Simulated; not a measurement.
# NbWCN: properties of a relaxed candidate

The task, for NbWCN: see whether it has a gap, which orbitals make up the states near it and how charge is shared.

Program: an electronic-structure code. Level of theory: DFT PBE, scalar-relativistic, plane waves, PAW. These are calculated values, not measurements.

1 further run of the same task is left out (it didn't finish). Runs told in other sessions of the task aren't counted.

## 1. The starting structure

Symmetry: P3m1, No. 156, trigonal system. The conventional cell has a = 2.928 Å, b = 2.928 Å, c = 5.828 Å, α = 90.00°, β = 90.00°, γ = 120.00°. Nb (site symmetry 3m) has 3 N at 2.26 Å and 3 C at 2.26 Å in its first shell of neighbours. W (site symmetry 3m) is surrounded by 3 C at 2.18 Å and 3 N at 2.22 Å. C (site symmetry 3m) has 3 W at 2.18 Å and 3 Nb at 2.26 Å in its first shell of neighbours. N (site symmetry 3m) is surrounded by 3 W at 2.22 Å and 3 Nb at 2.26 Å.

Coordinates:

```
CELL_PARAMETERS angstrom
2.92818 0.00000 0.00000
-1.46409 2.53588 0.00000
0.00000 0.00000 5.82832
ATOMIC_POSITIONS crystal
Nb 0.66667 0.33333 0.62120
W 0.66667 0.33333 0.12624
C 0.33333 0.66667 0.36300
N 0.00000 0.00000 0.87886
```

It is the end of an earlier relaxation with the same method, from a database cell with other species swapped in; it needn't be the stable form of this composition. At a tolerance of 0.05 Å it has space group P3m1 (No. 156); it has 10.82 Å³/atom, an uncorrected energy of -0.36 eV/atom over the elements.

## 2. Electronic structure at the relaxed geometry

input.yaml reads:

```yaml
crystal:
  lattice:
    - [2.9281842737, 0.0, 0.0]
    - [-1.4640921369, 2.535881968, 0.0]
    - [0.0, 0.0, 5.828316942]
  atoms:
    - { symbol: Nb, position: [0.6666666667, 0.3333333333, 0.6211970167] }
    - { symbol: W, position: [0.6666666667, 0.3333333333, 0.1262449828] }
    - { symbol: C, position: [0.3333333333, 0.6666666667, 0.3630006245] }
    - { symbol: "N", position: [0.0, 0.0, 0.878859406] }
basis:
  ecutwfc: 420
kpoints:
  mp_grid: { grid: [18, 18, 8] }
  band_path:
    path:
      - [[0.0, 0.0, 0.0], [0.5, 0.0, 0.0], [0.33333333, 0.33333333, 0.0], [0.0, 0.0, 0.0], [0.0, 0.0, 0.5], [0.5, 0.0, 0.5], [0.33333333, 0.33333333, 0.5], [0.0, 0.0, 0.5]]
      - [[0.5, 0.0, 0.5], [0.5, 0.0, 0.0]]
      - [[0.33333333, 0.33333333, 0.5], [0.33333333, 0.33333333, 0.0]]
    npoints: 14
hamiltonian:
  xc: pbe
scf:
  occupations: { method: gaussian, width: 0.1 }
  n_extra_bands: 10
output:
  forces: true
  stress: true
  eigenvalues: true
  populations: true
  dos: { projected: true, de: 0.02, nscf_kmesh: { grid: [22, 22, 10] } }
  bader: true
```

Command:

```
$ dft run input.yaml --threads 1 --pin off --max-ram 2560MiB --backend cpu --events-out ev --progress --plain --runs-dir out
```

Log, cut to the lines that bear on the results:

```text
Warning: RAYON_NUM_THREADS=1 ignored (pool sized by the plan → 1); use --threads N
scf.n_extra_bands = 10 over 18 filled bands (N_el = 36.0): the run solves 28 bands
[...]
Pseudopotentials: kind: paw
Pseudopotential: Nb, paw, valence charge 13, recommended cutoff 420 eV (normal), Nb.paw
Pseudopotential: W, paw, valence charge 14, recommended cutoff 420 eV (normal), W.paw
Pseudopotential: C, paw, valence charge 4, recommended cutoff 420 eV (normal), C.paw
Pseudopotential: N, paw, valence charge 5, recommended cutoff 420 eV (normal), N.paw
Functional definition: PBE
[...]
Crystal: 4 atoms, lattice volume = 43.278 Å³
Basis set: ecut = 420 eV, 835 PW (Γ), exchange–correlation on 40×40×80 points (8 copies of the dense FFT grid, shifted against one another)
Bands: 28, of which v1, the nominal top of the filled ones, is band 18 counted from 1 (17 counted from 0)
Symmetry: 6 space group operations
Space group: P3m1 (ITA 156), of the structure as read, at distance tolerance 3.5e-5 Å
k-points: 266 of 2592 (time reversal used)
[...]
SCF iter   1: F=—  HF=-15573.507865 eV  |F-HF|=—  |Δ(HF+E_count)|=         —  Δρ=8.76e-3  dr2=4.77e-2  ethr=1.77e-3  ⟨swp⟩=5.2  Hψ=34384  notcnv=0  defer=93
[...]
SCF iter   7: F=-15573.500996 eV  HF=-15573.500996 eV  |F-HF|=1.10e-9  |Δ(HF+E_count)|=   1.19e-8  Δρ=3.87e-6  dr2=6.70e-9  ethr=2.78e-10  ⟨swp⟩=8.8  Hψ=27949  notcnv=0
[...]
NSCF: frozen V_eff on 129 k-points
NSCF: frozen V_eff on 472 k-points
SCF converged after 7 iterations
Free energy (F): -15573.500996 eV
[...]
E sigma→0 (E₀):  -15573.498703 eV
Entropy (-TS):   -0.004585 eV (-1.146 meV/atom)
Fermi energy:    19.465478 eV
[...]
--- Forces (eV/Å), atoms counted from 1 ---
  atom   1  Nb    -0.00000000    -0.00000000    -0.00254164
  atom   2  W     -0.00000000    -0.00000000    -0.00167264
  atom   3  C      0.00000000     0.00000000     0.00362348
  atom   4  N      0.00000000    -0.00000000     0.00055155
[...]
--- Stress (GPa, compression-positive) ---
        0.002502      -0.000000      -0.000000
        0.000000       0.002502       0.000000
       -0.000000       0.000000      -0.021220
  P = ⅓ Tr σ = -0.0054 GPa (-0.054 kbar)
--- Band table (eV; the first three rows and the last of 266) ---
[...]
--- Löwdin populations: 4 sites ---
  site symbol       q [e]
     0     Nb     12.4057
     1      W     13.1184
     2      C      4.6645
     3      N      5.6778
  spilling = 0.003712 (of n_electrons = 36.000000)
--- Bader charges: 4 sites ---
  site symbol  charge [e]  shift [e]
     0     Nb      1.5151     0.0015
     1      W      1.5549     0.0032
     2      C     -1.5359     0.0027
     3      N     -1.5341     0.0021
  estimated error of the sums over rays = 6.5e-4 e
```

Wall time 2.2 min (1 thread of AMD EPYC 7R43 (Zen 3), shared host); peak memory 0.67 GiB.

By site:

| atom | Löwdin electrons | Bader charge (e) | Bader volume (Å³) |
| --- | --- | --- | --- |
| Nb1 | 12.41 | +1.52 | 11.6 |
| W2 | 13.12 | +1.55 | 11.6 |
| C3 | 4.66 | -1.54 | 10.1 |
| N4 | 5.68 | -1.53 | 10.0 |

bands.tsv at the labelled points (eV, zero at the Fermi level; the bands nearest the Fermi level):

```tsv
point	band 15	band 16	band 17	band 18	band 19	band 20	band 21	band 22
Γ	-2.04	-0.83	-0.83	-0.18	-0.18	0.20	0.20	3.12
M	-3.62	-2.90	-1.63	-1.28	2.24	3.48	4.05	4.59
K	-4.35	-2.45	0.08	0.16	1.14	1.18	1.78	4.25
Γ	-2.04	-0.83	-0.83	-0.18	-0.18	0.20	0.20	3.12
A	-2.48	-2.48	-0.69	0.30	0.30	0.45	1.17	1.17
L	-4.27	-2.74	-1.98	-1.62	3.49	3.51	4.07	4.31
H	-4.41	-3.86	-0.53	-0.39	2.19	2.94	3.01	3.27
A	-2.48	-2.48	-0.69	0.30	0.30	0.45	1.17	1.17
L	-4.27	-2.74	-1.98	-1.62	3.49	3.51	4.07	4.31
M	-3.62	-2.90	-1.63	-1.28	2.24	3.48	4.05	4.59
H	-4.41	-3.86	-0.53	-0.39	2.19	2.94	3.01	3.27
K	-4.35	-2.45	0.08	0.16	1.14	1.18	1.78	4.25
```

Counts of states by energy window (eV from the Fermi level), total and by projection:

| from | to | total | Nb 4d | W 5d | C 2p | N 2p |
| --- | --- | --- | --- | --- | --- | --- |
| -8 | -7 | 0.78 | 0.10 | 0.18 | 0.09 | 0.29 |
| -7 | -6 | 2.52 | 0.37 | 0.53 | 0.28 | 1.05 |
| -6 | -5 | 1.81 | 0.28 | 0.42 | 0.38 | 0.61 |
| -5 | -4 | 3.35 | 0.55 | 0.82 | 0.75 | 1.05 |
| -4 | -3 | 1.90 | 0.39 | 0.40 | 0.56 | 0.44 |
| -3 | -2 | 1.65 | 0.38 | 0.41 | 0.57 | 0.21 |
| -2 | -1 | 2.24 | 0.75 | 0.71 | 0.43 | 0.26 |
| -1 | 0 | 1.70 | 0.73 | 0.68 | 0.12 | 0.11 |
| 0 | 1 | 1.17 | 0.45 | 0.49 | 0.10 | 0.09 |
| 1 | 2 | 1.94 | 0.75 | 0.71 | 0.17 | 0.20 |
| 2 | 3 | 2.19 | 0.86 | 0.87 | 0.15 | 0.19 |
| 3 | 4 | 3.09 | 1.10 | 1.29 | 0.17 | 0.26 |
| 4 | 5 | 2.12 | 1.21 | 0.42 | 0.15 | 0.17 |
| 5 | 6 | 1.85 | 0.50 | 0.40 | 0.33 | 0.10 |

A further 20 or so states lie below the table's range.

## 3. Changed: mp_grid.grid [6, 6, 3]

input.yaml reads:

```yaml
crystal:
  lattice:
    - [2.9281842737, 0.0, 0.0]
    - [-1.4640921369, 2.535881968, 0.0]
    - [0.0, 0.0, 5.828316942]
  atoms:
    - { symbol: Nb, position: [0.6666666667, 0.3333333333, 0.6211970167] }
    - { symbol: W, position: [0.6666666667, 0.3333333333, 0.1262449828] }
    - { symbol: C, position: [0.3333333333, 0.6666666667, 0.3630006245] }
    - { symbol: "N", position: [0.0, 0.0, 0.878859406] }
basis:
  ecutwfc: 420
kpoints:
  mp_grid: { grid: [6, 6, 3] }
hamiltonian:
  xc: pbe
scf:
  occupations: { method: gaussian, width: 0.1 }
output:
  forces: true
  eigenvalues: true
  stress: true
```

Command:

```
$ dft run input.yaml --threads 1 --pin off --max-ram 2560MiB --backend cpu --events-out ev --progress --plain --runs-dir out
```

Log, cut to the lines that bear on the results:

```text
Warning: RAYON_NUM_THREADS=1 ignored (pool sized by the plan → 1); use --threads N
[...]
[... 6 set-up lines as earlier in the session ...]
[...]
Crystal: 4 atoms, lattice volume = 43.278 Å³
Basis set: ecut = 420 eV, 835 PW (Γ), exchange–correlation on 40×40×80 points (8 copies of the dense FFT grid, shifted against one another)
Bands: 22, of which v1, the nominal top of the filled ones, is band 18 counted from 1 (17 counted from 0)
[... 2 set-up lines as earlier in the session ...]
[...]
SCF iter   1: F=—  HF=-15573.521065 eV  |F-HF|=—  |Δ(HF+E_count)|=         —  Δρ=9.86e-3  dr2=7.81e-2  ethr=1.77e-3  ⟨swp⟩=5.0  Hψ=1687  notcnv=0
[...]
SCF iter   7: F=-15573.510655 eV  HF=-15573.510655 eV  |F-HF|=5.06e-10  |Δ(HF+E_count)|=   8.19e-8  Δρ=3.99e-6  dr2=3.09e-9  ethr=2.78e-10  ⟨swp⟩=4.8  Hψ=1356  notcnv=0
[...]
SCF converged after 7 iterations
Free energy (F): -15573.510655 eV
[...]
E sigma→0 (E₀):  -15573.507101 eV
Entropy (-TS):   -0.007109 eV (-1.777 meV/atom)
Fermi energy:    19.302785 eV
[...]
--- Forces (eV/Å), atoms counted from 1 ---
  atom   1  Nb    -0.00000000    -0.00000000     0.07706977
  atom   2  W     -0.00000000    -0.00000000    -0.00393545
  atom   3  C      0.00000000     0.00000000    -0.11068345
  atom   4  N     -0.00000000    -0.00000000     0.03758904
[...]
--- Stress (GPa, compression-positive) ---
        0.241191      -0.000000      -0.000000
       -0.000000       0.241191       0.000000
       -0.000000       0.000000      -1.003587
  P = ⅓ Tr σ = -0.1737 GPa (-1.737 kbar)
--- Band table (eV; the first three rows and the last of 17) ---
[... band rows left out ...]
[...]
```

Wall time 3 s (1 thread of AMD EPYC 7R43 (Zen 3), shared host); peak memory 0.37 GiB.

| run | ending | energy change | pressure (GPa) | gap (eV) | force (eV/Å) | cycles | time |
| --- | --- | --- | --- | --- | --- | --- | --- |
| step 2 | converged | 0 | 0.0 | 0.00 | 0.00 | 7 | 2.2 min |
| variant | converged | -2.4 meV/atom | -0.2 | 0.00 | 0.11 | 7 | 3 s |

Changing the k-point mesh moves the energy by -2.4 meV/atom, and the largest force goes from 0.00 to 0.11 eV/Å. The energy is not variational in the mesh, so the sign tells nothing.

## 4. Outcome

```
                 quantity                                  value
                      gap                           none (metal)
states at the Fermi level                   0.74 per eV per cell
            Bader charges  Nb +1.52, W +1.55, C -1.54, N -1.53 e
```

In words: Bands cross the Fermi level: a metal at this level of theory. Of the projected weight within 0.25 eV of the Fermi level, the largest part is W 5d (45 %) and Nb 4d (41 %). Bader charges reach 1.6 e, so charge transfer in this metal is strong. These runs have no spin-orbit coupling; with W it would split and shift bands.
